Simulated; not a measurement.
# Ti2C: a trial structure relaxed, part 2 of 2

Aim: relax Ti2C from this start, random cell with space group Fddd (No. 70), and see where it ends.

DFT PBE, scalar-relativistic, plane waves, PAW.

### Step 3. The relaxation

Input file input.yaml:

```yaml
crystal:
  lattice:
    - [-2.1255384572, 2.1255384572, 4.4556662248]
    - [2.1255384572, -2.1255384572, 4.4556662248]
    - [2.1255384572, 2.1255384572, -4.4556662248]
  atoms:
    - { symbol: Ti, position: [0.9854320101, 0.4854320101, 0.5] }
    - { symbol: Ti, position: [0.5145679899, 0.0145679899, 0.5] }
    - { symbol: Ti, position: [0.7645679899, 0.7645679899, 0.0] }
    - { symbol: Ti, position: [0.2354320101, 0.2354320101, 0.0] }
    - { symbol: C, position: [0.75, 0.25, 0.5] }
    - { symbol: C, position: [0.0, 0.0, 0.0] }
basis:
  ecutwfc: 420
kpoints:
  mp_grid: { grid: [12, 12, 12] }
hamiltonian:
  xc: pbe
scf:
  occupations: { method: gaussian, width: 0.1 }
output:
  forces: true
  stress: true
  eigenvalues: true
relax:
  adjacent_minimum: "off"
  f_tol: 0.01
  max_steps: 80
  cell: { stress_tol: 0.05 }
```

On the command line:

```console
> dft run input.yaml --threads 1 --pin off --max-ram 2560MiB --backend cpu --events-out ev --progress --plain --runs-dir out
```

Standard output:

```text
Warning: RAYON_NUM_THREADS=1 ignored (pool sized by the plan → 1); use --threads N
Engine: dft, x86_64-unknown-linux-gnu
Pseudopotentials: kind: paw
Pseudopotential: Ti, paw, valence charge 12, recommended cutoff 420 eV (normal), Ti.paw
Pseudopotential: C, paw, valence charge 4, recommended cutoff 420 eV (normal), C.paw
Functional definition: PBE
  parameter kappa = 0.804
  parameter beta = 0.06672455060314922
  exchange = pbe_x(kappa = kappa, mu = beta*pi^2/3)
  correlation = pbe_c(beta = beta)
Crystal: 6 atoms, lattice volume = 80.521 Å³
Basis set: ecut = 420 eV, 1535 PW (Γ), exchange–correlation on 72×72×72 points (8 copies of the dense FFT grid, shifted against one another)
Bands: 34, of which v1, the nominal top of the filled ones, is band 28 counted from 1 (27 counted from 0)
Symmetry: 16 space group operations
Space group: I41/amd (ITA 141), of the structure as read, at distance tolerance 4.3e-5 Å
k-points: 163 of 1728
Non-local potential: Ti, projectors of the file, l = 0: 3, l = 1: 2, l = 2: 3, l = 3: 1
Non-local potential: C, projectors of the file, l = 0: 2, l = 1: 2, l = 2: 1
PAW form: soft (Blöchl's): semilocal exchange-correlation on the pseudo side does not see the compensation charge
PAW one-centre angular grid: Ti, 590 points (default); XC on 64 Gauss nodes
PAW one-centre angular grid: C, 110 points (default); XC on 64 Gauss nodes
Initial density: superposition of atomic densities (neutral atoms: chi_scale 0, normalization atom), corrected by the library's trained network
Initial wavefunctions: pseudopotential atomic-orbital guess
Functional: x = pbe(κ = 0.804, μ = 0.2195149727645171), c = pbe(β = 0.06672455060314922)
SCF iter   1: F=—  HF=-10504.217419 eV  |F-HF|=—  |Δ(HF+E_count)|=         —  Δρ=5.79e-3  dr2=2.22e-2  ethr=1.77e-3  ⟨swp⟩=4.3  Hψ=21743  notcnv=0
preconditioner: auto → Kerker (q_TF=auto, 2.568 Å⁻¹)  [metal: Δε(μ)=0.004 eV  Ē_g=4.881 eV  σ=0.100 eV  W_gap=0.02  n_scr=22 (ndim 8)  ℏωp=20.3 eV  f_vac=0.000  D(μ)=4.54/eV (n_scr^D=36)]
SCF iter   2: F=—  HF=-10504.213206 eV  |F-HF|=—  |Δ(HF+E_count)|=   4.21e-3  Δρ=3.32e-3  dr2=8.13e-3  ethr=3.96e-5  ⟨swp⟩=1.2  Hψ=6893  notcnv=0
SCF iter   3: F=—  HF=-10504.212140 eV  |F-HF|=—  |Δ(HF+E_count)|=   1.07e-3  Δρ=8.10e-4  dr2=6.48e-4  ethr=1.45e-5  ⟨swp⟩=2.7  Hψ=8743  notcnv=0
SCF iter   4: F=—  HF=-10504.212053 eV  |F-HF|=—  |Δ(HF+E_count)|=   8.67e-5  Δρ=2.84e-4  dr2=7.07e-5  ethr=1.16e-6  ⟨swp⟩=2.0  Hψ=7199  notcnv=0
SCF iter   5: F=—  HF=-10504.212036 eV  |F-HF|=—  |Δ(HF+E_count)|=   1.70e-5  Δρ=6.60e-5  dr2=3.61e-6  ethr=1.26e-7  ⟨swp⟩=2.4  Hψ=7484  notcnv=0
SCF iter   6: F=—  HF=-10504.212036 eV  |F-HF|=—  |Δ(HF+E_count)|=   2.42e-7  Δρ=1.47e-5  dr2=1.84e-7  ethr=6.45e-9  ⟨swp⟩=2.1  Hψ=7153  notcnv=0
SCF iter   7: F=-10504.212036 eV  HF=-10504.212036 eV  |F-HF|=4.28e-9  |Δ(HF+E_count)|=   1.85e-8  Δρ=3.76e-6  dr2=1.17e-8  ethr=1.79e-10  ⟨swp⟩=7.8  Hψ=19984  notcnv=0
SCF 1 converged in 7 iterations: F = -10504.212036 eV  dr2 = 1.17e-8
relax step   1: F+E_penalty+E_count = -10504.21203607 eV  Δ(F+E_penalty+E_count) = +0.000e0 eV  max|allowed force component| = 4.975e-2 eV/Å  Δτ_max = 0.0000 Å  P = +0.115 GPa  Ω = 80.521 Å³  (7 SCF iters, dr2 threshold 1.00e-7 eV, accepted)
Crystal: 6 atoms, lattice volume = 80.390 Å³
Initial density: handed on by an earlier stage of this run
Initial wavefunctions: those handed on with the density
iter 1 solved again at ethr=6.49e-7 eV; its pass at ethr=3.10e-3 eV (dr2=3.64e-4 eV) is discarded
SCF iter   1: F=—  HF=-10504.212378 eV  |F-HF|=—  |Δ(HF+E_count)|=         —  Δρ=6.59e-4  dr2=3.38e-4  ethr=6.49e-7  ⟨swp⟩=2.1  Hψ=28902  notcnv=0
preconditioner: auto → Kerker (q_TF=auto, 2.569 Å⁻¹)  [metal: Δε(μ)=0.010 eV  Ē_g=4.887 eV  σ=0.100 eV  W_gap=0.05  n_scr=22 (ndim 8)  ℏωp=20.3 eV  f_vac=0.000  D(μ)=4.50/eV (n_scr^D=36)]
SCF iter   2: F=—  HF=-10504.212318 eV  |F-HF|=—  |Δ(HF+E_count)|=   5.97e-5  Δρ=3.21e-4  dr2=8.46e-5  ethr=6.03e-7  ⟨swp⟩=2.0  Hψ=6571  notcnv=0
SCF iter   3: F=—  HF=-10504.212292 eV  |F-HF|=—  |Δ(HF+E_count)|=   2.62e-5  Δρ=7.24e-5  dr2=7.60e-6  ethr=1.51e-7  ⟨swp⟩=2.0  Hψ=7163  notcnv=0
SCF iter   4: F=—  HF=-10504.212290 eV  |F-HF|=—  |Δ(HF+E_count)|=   1.92e-6  Δρ=2.76e-5  dr2=7.16e-7  ethr=1.36e-8  ⟨swp⟩=2.0  Hψ=7222  notcnv=0
iter 5 did not close the SCF: its close was put off for the readings that it lacked (scf_convergence_deferred on its scf_iter line)
SCF iter   5: F=-10504.212290 eV  HF=-10504.212290 eV  |F-HF|=2.81e-8  |Δ(HF+E_count)|=   2.16e-7  Δρ=1.01e-5  dr2=6.34e-8  ethr=1.28e-9  ⟨swp⟩=3.0  Hψ=10609  notcnv=0
SCF iter   6: F=-10504.212290 eV  HF=-10504.212290 eV  |F-HF|=2.91e-10  |Δ(HF+E_count)|=   1.14e-8  Δρ=2.00e-6  dr2=2.39e-9  ethr=1.13e-10  ⟨swp⟩=2.0  Hψ=16754  notcnv=0
SCF 2 converged in 6 iterations: F = -10504.212290 eV  dr2 = 2.39e-9
relax step   2: F+E_penalty+E_count = -10504.21228995 eV  Δ(F+E_penalty+E_count) = -2.539e-4 eV  max|allowed force component| = 1.141e-2 eV/Å  Δτ_max = 0.0058 Å  P = +0.122 GPa  Ω = 80.390 Å³  energy of the carried Pulay correction = +1.147e-4 eV  (6 SCF iters, dr2 threshold 2.68e-7 eV, accepted)
Crystal: 6 atoms, lattice volume = 80.518 Å³
iter 1 solved again at ethr=3.30e-8 eV; its pass at ethr=3.10e-3 eV (dr2=1.85e-5 eV) is discarded
SCF iter   1: F=—  HF=-10504.212365 eV  |F-HF|=—  |Δ(HF+E_count)|=         —  Δρ=2.49e-4  dr2=2.93e-5  ethr=3.30e-8  ⟨swp⟩=2.9  Hψ=29932  notcnv=0
preconditioner: auto → Kerker (q_TF=auto, 2.568 Å⁻¹)  [metal: Δε(μ)=0.006 eV  Ē_g=4.886 eV  σ=0.100 eV  W_gap=0.04  n_scr=22 (ndim 8)  ℏωp=20.3 eV  f_vac=0.000  D(μ)=4.54/eV (n_scr^D=36)]
SCF iter   2: F=—  HF=-10504.212354 eV  |F-HF|=—  |Δ(HF+E_count)|=   1.06e-5  Δρ=1.26e-4  dr2=7.58e-6  ethr=3.30e-8  ⟨swp⟩=2.3  Hψ=8079  notcnv=0
SCF iter   3: F=—  HF=-10504.212353 eV  |F-HF|=—  |Δ(HF+E_count)|=   8.75e-7  Δρ=3.46e-5  dr2=7.86e-7  ethr=1.35e-8  ⟨swp⟩=2.5  Hψ=8178  notcnv=0
iter 4 did not close the SCF: its close was put off for the readings that it lacked (scf_convergence_deferred on its scf_iter line)
SCF iter   4: F=-10504.212353 eV  HF=-10504.212353 eV  |F-HF|=9.25e-9  |Δ(HF+E_count)|=   1.13e-7  Δρ=7.98e-6  dr2=4.09e-8  ethr=1.40e-9  ⟨swp⟩=2.1  Hψ=7607  notcnv=0
iter 5 did not close the SCF: its close was put off for the readings that it lacked (scf_convergence_deferred on its scf_iter line)
SCF iter   5: F=-10504.212353 eV  HF=-10504.212353 eV  |F-HF|=1.60e-9  |Δ(HF+E_count)|=   3.67e-9  Δρ=2.03e-6  dr2=3.48e-9  ethr=7.30e-11  ⟨swp⟩=2.7  Hψ=8391  notcnv=0
SCF iter   6: F=-10504.212353 eV  HF=-10504.212353 eV  |F-HF|=8.00e-11  |Δ(HF+E_count)|=  8.04e-10  Δρ=5.33e-7  dr2=2.42e-10  ethr=6.22e-12  ⟨swp⟩=1.0  Hψ=15546  notcnv=0
SCF 3 converged in 6 iterations: F = -10504.212353 eV  dr2 = 2.42e-10
relax step   3: F+E_penalty+E_count = -10504.21235301 eV  Δ(F+E_penalty+E_count) = -6.306e-5 eV  max|allowed force component| = 1.000e-3 eV/Å  Δτ_max = 0.0023 Å  P = -0.055 GPa  Ω = 80.518 Å³  energy of the carried Pulay correction = +3.072e-6 eV  (6 SCF iters, dr2 threshold 2.37e-7 eV, accepted)
Crystal: 6 atoms, lattice volume = 80.493 Å³
iter 1 solved again at ethr=1.39e-8 eV; its pass at ethr=3.10e-3 eV (dr2=7.77e-6 eV) is discarded
SCF iter   1: F=—  HF=-10504.212387 eV  |F-HF|=—  |Δ(HF+E_count)|=         —  Δρ=7.53e-5  dr2=7.22e-6  ethr=1.39e-8  ⟨swp⟩=2.6  Hψ=29057  notcnv=0
preconditioner: auto → Kerker (q_TF=auto, 2.568 Å⁻¹)  [metal: Δε(μ)=0.006 eV  Ē_g=4.888 eV  σ=0.100 eV  W_gap=0.03  n_scr=22 (ndim 8)  ℏωp=20.3 eV  f_vac=0.000  D(μ)=4.53/eV (n_scr^D=36)]
SCF iter   2: F=—  HF=-10504.212380 eV  |F-HF|=—  |Δ(HF+E_count)|=   7.09e-6  Δρ=2.05e-5  dr2=5.99e-7  ethr=1.29e-8  ⟨swp⟩=2.0  Hψ=7178  notcnv=0
SCF iter   3: F=—  HF=-10504.212379 eV  |F-HF|=—  |Δ(HF+E_count)|=   1.27e-7  Δρ=6.99e-6  dr2=6.78e-8  ethr=1.07e-9  ⟨swp⟩=2.0  Hψ=7176  notcnv=0
iter 4 did not close the SCF: its close was put off for the readings that it lacked (scf_convergence_deferred on its scf_iter line)
SCF iter   4: F=-10504.212379 eV  HF=-10504.212379 eV  |F-HF|=4.37e-9  |Δ(HF+E_count)|=   1.42e-8  Δρ=2.69e-6  dr2=7.43e-9  ethr=1.21e-10  ⟨swp⟩=2.0  Hψ=7092  notcnv=0
iter 5 did not close the SCF: its close was put off for the readings that it lacked (scf_convergence_deferred on its scf_iter line)
SCF iter   5: F=-10504.212379 eV  HF=-10504.212379 eV  |F-HF|=3.26e-10  |Δ(HF+E_count)|=   2.32e-9  Δρ=7.12e-7  dr2=4.93e-10  ethr=1.33e-11  ⟨swp⟩=2.0  Hψ=7309  notcnv=0
SCF iter   6: F=-10504.212379 eV  HF=-10504.212379 eV  |F-HF|=7.28e-12  |Δ(HF+E_count)|=  8.55e-11  Δρ=1.29e-7  dr2=1.60e-11  ethr=1.00e-12  ⟨swp⟩=2.0  Hψ=15633  notcnv=0
SCF 4 converged in 6 iterations: F = -10504.212379 eV  dr2 = 1.60e-11
relax step   4: F+E_penalty+E_count = -10504.21237936 eV  Δ(F+E_penalty+E_count) = -2.635e-5 eV  max|allowed force component| = 9.104e-4 eV/Å  Δτ_max = 0.0001 Å  P = +0.005 GPa  Ω = 80.493 Å³  energy of the carried Pulay correction = +2.484e-5 eV  (6 SCF iters, dr2 threshold 1.06e-8 eV, accepted)
Initial wavefunctions: pseudopotential atomic-orbital guess (no wavefunctions were taken with the density)
iter 1 solved again at ethr=4.70e-8 eV; its pass at ethr=3.10e-3 eV (dr2=2.63e-5 eV) is discarded
SCF iter   1: F=—  HF=-10504.212362 eV  |F-HF|=—  |Δ(HF+E_count)|=         —  Δρ=1.21e-6  dr2=3.53e-10  ethr=4.70e-8  ⟨swp⟩=3.2  Hψ=34741  notcnv=0
eigensolver tolerance schedule: the retry pair's looser diagonalisation over-reported the residual by 74537.18 of it (diagonalisation noise at an unbounded share of the residual, at the tolerance the schedule requests for it); recorded, not acted on — ethr = c·dr2/N_el stays at c = 1.0e-1
SCF iter   2: F=—  HF=-10504.212355 eV  |F-HF|=—  |Δ(HF+E_count)|=   6.42e-6  Δρ=7.01e-7  dr2=5.57e-11  ethr=1.00e-12  ⟨swp⟩=3.6  Hψ=12603  notcnv=0
iter 3 did not close the SCF: its close was put off for the readings that it lacked (scf_convergence_deferred on its scf_iter line)
SCF iter   3: F=-10504.212355 eV  HF=-10504.212355 eV  |F-HF|=3.64e-11  |Δ(HF+E_count)|=  1.09e-10  Δρ=3.73e-7  dr2=1.76e-11  ethr=1.00e-12  ⟨swp⟩=1.0  Hψ=5542  notcnv=0
iter 4 did not close the SCF: its close was put off for the readings that it lacked (scf_convergence_deferred on its scf_iter line)
SCF iter   4: F=-10504.212355 eV  HF=-10504.212355 eV  |F-HF|=1.82e-12  |Δ(HF+E_count)|=  4.00e-11  Δρ=3.48e-8  dr2=5.42e-13  ethr=1.00e-12  ⟨swp⟩=1.0  Hψ=5542  notcnv=0
iter 5 did not close the SCF: its close was put off for the readings that it lacked (scf_convergence_deferred on its scf_iter line)
SCF iter   5: F=-10504.212355 eV  HF=-10504.212355 eV  |F-HF|=1.82e-12  |Δ(HF+E_count)|=  3.64e-12  Δρ=1.23e-8  dr2=1.31e-13  ethr=1.00e-12  ⟨swp⟩=1.0  Hψ=5542  notcnv=0
iter 6 did not close the SCF: its close was put off for the readings that it lacked (scf_convergence_deferred on its scf_iter line)
SCF iter   6: F=-10504.212355 eV  HF=-10504.212355 eV  |F-HF|=3.64e-12  |Δ(HF+E_count)|=  3.64e-12  Δρ=4.46e-9  dr2=1.55e-14  ethr=1.00e-12  ⟨swp⟩=1.0  Hψ=5542  notcnv=0
SCF iter   7: F=-10504.212355 eV  HF=-10504.212355 eV  |F-HF|=1.82e-12  |Δ(HF+E_count)|=  3.64e-12  Δρ=1.91e-9  dr2=2.30e-15  ethr=1.00e-12  ⟨swp⟩=1.6  Hψ=12027  notcnv=0
SCF 5 converged in 7 iterations: F = -10504.212355 eV  dr2 = 2.30e-15
relax step   5: F+E_penalty+E_count = -10504.21235516 eV  Δ(F+E_penalty+E_count) = +2.420e-5 eV  max|allowed force component| = 9.102e-4 eV/Å  Δτ_max = 0.0000 Å  P = +0.005 GPa  Ω = 80.493 Å³  stress off target by 9.80e-3 GPa  SCF on the basis re-selected at this cell (its energy is not comparable with the rows above)  (7 SCF iters)
basis re-selected at this cell: Δ(F+E_penalty+E_count) = +2.420e-5 eV, ΔP = -0.000 GPa vs the last step (what re-selecting the basis moved, of the pressure what is left beyond the Pulay correction that the steps carried, after the strain that the cell walked since its last selection, with what the two solves' SCF thresholds leave and, on support functions, any second-order correction that the steps lacked; it is no measure of the basis error at this ecutwfc). This SCF's stress stands 9.80e-3 GPa from its target on what of the cell is left free (relax.cell.stress_tol is 5.00e-2 GPa) and its largest allowed force component is 9.10e-4 eV/Å (relax.f_tol is 1.00e-2 eV/Å): within both
SCF converged after 7 iterations
Free energy (F): -10504.212355 eV
Harris-Foulkes:  -10504.212355 eV  (|F-HF|=1.82e-12)
Internal energy: -10504.189683 eV  (E = F + TS)
E sigma→0 (E₀):  -10504.201019 eV
Entropy (-TS):   -0.022672 eV (-3.779 meV/atom)
Fermi energy:    12.826019 eV
--- Per-component energies (eV) ---
  E_band       = -606.544156
  E_kinetic    = 1267.562891
  E_local      = -3525.451221  (includes V_loc(G=0)·N_el)
  E_nonlocal   = 79.567994
  E_hartree    = 1436.978655
  E_xc         = -488.938821
  E_vxc        = -610.931624  (∫ρ·V_xc dr)
  E_paw        = -4385.259730  (= ΣΔE_a)
  E_vpaw       = -691.250066  (= ΣTr[D̂ρ^β])
  E_aug_tail   = 0.000559  (compensation charges beyond the density's cutoff)
  E_ewald      = -4888.650009
  E_smearing   = -0.022672  (= −TS)
  E_closure    = -0.000000  (closes the sum)
  Σ components = -10504.212355   (vs F -10504.212355, Δ=0.00e0)
--- Forces (eV/Å), atoms counted from 1 ---
  atom   1  Ti     0.00000000    -0.00000000     0.00091022
  atom   2  Ti     0.00000000     0.00000000    -0.00091022
  atom   3  Ti     0.00000000    -0.00000000    -0.00091022
  atom   4  Ti     0.00000000     0.00000000     0.00091022
  atom   5  C      0.00000000    -0.00000000     0.00000000
  atom   6  C      0.00000000    -0.00000000     0.00000000
  max |Σ_I F_I| component: 4.72e-18 eV/Å
--- Stress (GPa, compression-positive) ---
        0.001886       0.000000      -0.000000
        0.000000       0.001886       0.000000
        0.000000       0.000000       0.009797
  P = ⅓ Tr σ = 0.0045 GPa (0.045 kbar)
--- Band table (eV; the first three rows and the last of 163) ---
  k-point 0: bands = ["-43.7833", "-43.6844", "-43.6844", "-43.6729", "-20.2010", "-20.1299", "-20.1299", "-20.1230", "-20.1230", "-19.9614", "-19.9614", "-19.9438", "-19.9409", "-19.7887", "-19.7887", "-19.7721", "1.4036", "2.6974", "9.8924", "10.0138", "10.5559", "10.5559", "10.7061", "10.7061", "10.8357", "11.4644", "11.6633", "13.4623", "13.4623", "13.5346", "14.1339", "14.7625", "14.9547", "15.1041"]
  k-point 1: bands = ["-43.7798", "-43.6860", "-43.6842", "-43.6749", "-20.1958", "-20.1479", "-20.1374", "-20.1118", "-20.1030", "-19.9829", "-19.9571", "-19.9384", "-19.9215", "-19.8063", "-19.7885", "-19.7775", "1.4985", "2.7634", "9.6634", "9.9874", "10.3204", "10.5250", "10.5796", "10.6129", "10.8989", "11.5997", "11.7601", "13.4953", "13.5283", "13.6131", "13.9357", "14.6248", "14.6334", "14.8469"]
  k-point 2: bands = ["-43.7699", "-43.6905", "-43.6841", "-43.6805", "-20.1896", "-20.1764", "-20.1713", "-20.0623", "-20.0524", "-20.0246", "-19.9449", "-19.9430", "-19.8920", "-19.8406", "-19.7935", "-19.7878", "1.7710", "2.9474", "9.1836", "9.7030", "9.8476", "10.1210", "10.5137", "10.7008", "10.8261", "11.8391", "12.0573", "13.4483", "13.4946", "13.7179", "13.7712", "14.4199", "14.5387", "14.5584"]
  k-point 162: bands = ["-43.7395", "-43.7395", "-43.6732", "-43.6732", "-20.2461", "-20.2461", "-20.0229", "-20.0229", "-20.0082", "-20.0082", "-19.9087", "-19.9087", "-19.8974", "-19.8974", "-19.8503", "-19.8503", "2.1188", "2.1188", "9.3228", "9.3228", "10.6752", "10.6752", "11.2610", "11.2610", "11.4521", "11.4521", "11.9786", "11.9786", "12.3737", "12.3737", "14.8925", "14.8925", "15.2330", "15.2330"]
--- Relaxed structure (4 steps of the walk, 4 accepted, 1 SCFs on fresh bases) ---
  F+E_penalty+E_count = -10504.21235516 eV   max|allowed force component| = 9.102e-4 eV/Å   (the final SCF, on the basis selected at the relaxed cell)
  cell:  # Å, volume = 80.4928 Å³
    - [-2.1254422229114662, 2.1254422229114662, 4.4544954284804]
    - [2.1254422229114662, -2.1254422229114662, 4.4544954284804]
    - [2.1254422229114662, 2.1254422229114662, -4.4544954284804]
  atoms:
    - { symbol: Ti, position: [0.9858102322875241, 0.48581023228752407, 0.5] }
    - { symbol: Ti, position: [0.514189767712476, 0.014189767712476003, 0.5] }
    - { symbol: Ti, position: [0.7641897677124758, 0.7641897677124758, 6.218579469119957e-36] }
    - { symbol: Ti, position: [0.23581023228752393, 0.23581023228752393, -2.3844689045107214e-35] }
    - { symbol: C, position: [0.7500000000000001, 0.24999999999999994, 0.5000000000000001] }
    - { symbol: C, position: [-5.069397957682186e-22, -5.06939795768218e-22, 1.391432733974095e-35] }
```

It took 1.8 min on 1 thread of Intel Xeon Platinum 8488C (Sapphire Rapids), shared host; peak memory 0.65 GiB.

Step by step:

```csv
step,energy from step 1 (eV/cell),largest force component (eV/Å),pressure (GPa),volume (Å³)
1,0.0000,0.0498,0.11,80.52
2,-0.0003,0.0114,0.12,80.39
3,-0.0003,0.0010,-0.05,80.52
4,-0.0003,0.0009,0.00,80.49
5,-0.0003,0.0009,0.00,80.49
```

Step 1 is the start. Step 5 repeats the geometry before it on a plane-wave basis chosen anew for that cell, so its energy need not be comparable with the rows above.

Lengths and angles in the start's conventional setting:

|  | before | after | change |
| --- | --- | --- | --- |
| a (Å) | 4.251 | 4.251 | 0.0 % |
| b (Å) | 4.251 | 4.251 | 0.0 % |
| c (Å) | 8.911 | 8.909 | 0.0 % |
| volume (Å³/atom) | 13.42 | 13.42 | 0.0 % |
| shortest distance (Å) | 2.098 | 2.101 | +0.1 % |
| space group (0.01 Å) | I4_1/amd | I4_1/amd | same |

The run keeps the 16 symmetry operations of the start, so it could not have lowered the symmetry.

### Step 4. Results

What follows sums up all 2 parts. Changes of volume or cell count from the first structure of part 1.

Formation energies count from the elements, computed with the same settings in runs not shown here.

| quantity | value |
| --- | --- |
| cell (conventional) | a = 4.251 Å, b = 4.251 Å, c = 8.909 Å, α = 90.00°, β = 90.00°, γ = 90.00° |
| space group | I4_1/amd (No. 141) |
| volume | 13.42 Å³/atom |
| gap on the mesh | none (metal) |
| formation energy from the elements | -0.608 eV/atom |

The structure ended in another space group than at the start: Fddd to I4_1/amd. With -0.61 eV/atom it lies under the elements, which doesn't yet make it stable against other compounds of them.
